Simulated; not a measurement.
# Se: what a guessed cell relaxes into

Aim: relax a trial structure of Se and see where it ends.

Program: an electronic-structure code. Level of theory: DFT PBE, scalar-relativistic, plane waves, PAW. These are calculated values, not measurements.

### 1 The system as given

It takes space group Immm (No. 71, orthorhombic). Conventional cell: a = 3.436 Å, b = 3.665 Å, c = 4.084 Å, α = 90.00°, β = 90.00°, γ = 90.00°. Around Se (site symmetry mmm) lie 12 Se at 3.24 to 3.67 Å.

Structure file:

```cif
data_structure
_symmetry_space_group_name_H-M 'P 1'
_symmetry_Int_Tables_number 1
_cell_length_a 3.2373
_cell_length_b 3.2373
_cell_length_c 3.2373
_cell_angle_alpha 115.904
_cell_angle_beta 111.040
_cell_angle_gamma 101.777
_cell_volume 25.72
loop_
_atom_site_label
_atom_site_type_symbol
_atom_site_fract_x
_atom_site_fract_y
_atom_site_fract_z
_atom_site_occupancy
Se1 Se 0.50000 0.00000 0.50000 1
```

The cell is invented: random cell by space group and Wyckoff sites (Immm, No. 71). Lengths come from tabulated atomic sizes and are only a guess.

### 2 The guess as it stands, on a coarse mesh

Contents of input.yaml:

```yaml
crystal:
  lattice:
    - [-1.71777565, 1.83267447, 2.04215985]
    - [1.71777565, -1.83267447, 2.04215985]
    - [1.71777565, 1.83267447, -2.04215985]
  atoms:
    - { symbol: Se, position: [0.5, 0.0, 0.5] }
basis:
  ecutwfc: 420
kpoints:
  mp_grid: { grid: [6, 6, 6] }
hamiltonian:
  xc: pbe
scf:
  occupations: { method: gaussian, width: 0.1 }
  lower_state_search: "off"
output:
  forces: true
  stress: true
  eigenvalues: true
```

Command:

```
$ dft run input.yaml --threads 1 --pin off --max-ram 2560MiB --backend cpu --events-out ev --progress --plain --runs-dir out
```

Standard output, shortened:

```text
Warning: RAYON_NUM_THREADS=1 ignored (pool sized by the plan → 1); use --threads N
[...]
Pseudopotentials: kind: paw
Pseudopotential: Se, paw, valence charge 16, recommended cutoff 420 eV (normal), Se.paw
Functional definition: PBE
[...]
Crystal: 1 atoms, lattice volume = 25.716 Å³
Basis set: ecut = 420 eV, 505 PW (Γ), exchange–correlation on 48×48×48 points (8 copies of the dense FFT grid, shifted against one another)
Bands: 12, of which v1, the nominal top of the filled ones, is band 8 counted from 1 (7 counted from 0)
Symmetry: 8 space group operations
Space group: Immm (ITA 71), of the structure as read, at distance tolerance 3.0e-5 Å
k-points: 46 of 216
[...]
SCF iter   6: F=-5468.191230 eV  HF=-5468.191230 eV  |F-HF|=2.96e-8  |Δ(HF+E_count)|=   3.66e-7  Δρ=1.24e-5  dr2=3.63e-8  ethr=6.25e-10  ⟨swp⟩=5.2  Hψ=2549  notcnv=0
[...]
SCF converged after 6 iterations
Free energy (F): -5468.191230 eV
[...]
E sigma→0 (E₀):  -5468.186003 eV
Entropy (-TS):   -0.010455 eV (-10.455 meV/atom)
Fermi energy:    7.380535 eV
[...]
--- Forces (eV/Å), atoms counted from 1 ---
  atom   1  Se     0.00000000     0.00000000     0.00000000
[...]
--- Stress (GPa, compression-positive) ---
       -7.673042      -0.000000      -0.000000
       -0.000000      -6.945219       0.000000
       -0.000000       0.000000     -11.765471
  P = ⅓ Tr σ = -8.7946 GPa (-87.946 kbar)
--- Band table (eV; the first three rows and the last of 46) ---
  k-point 0: bands = ["-40.7568", "-40.7554", "-40.7470", "-40.7344", "-40.7311", "-6.9537", "9.1992", "9.2695", "9.4894", "15.8597", "18.2724", "19.4898"]
[...]
```

Run time: 2.4 s. Hardware: 1 thread of Intel Xeon at 2.50GHz (Skylake/Cascade Lake), shared host; peak memory 0.3 GiB.

The probe gives pressure -8.8 GPa, largest force 0.00 eV/Å, gap on this mesh none (metal). A cheap, loose relaxation comes first.

[end of part 1 of 3]
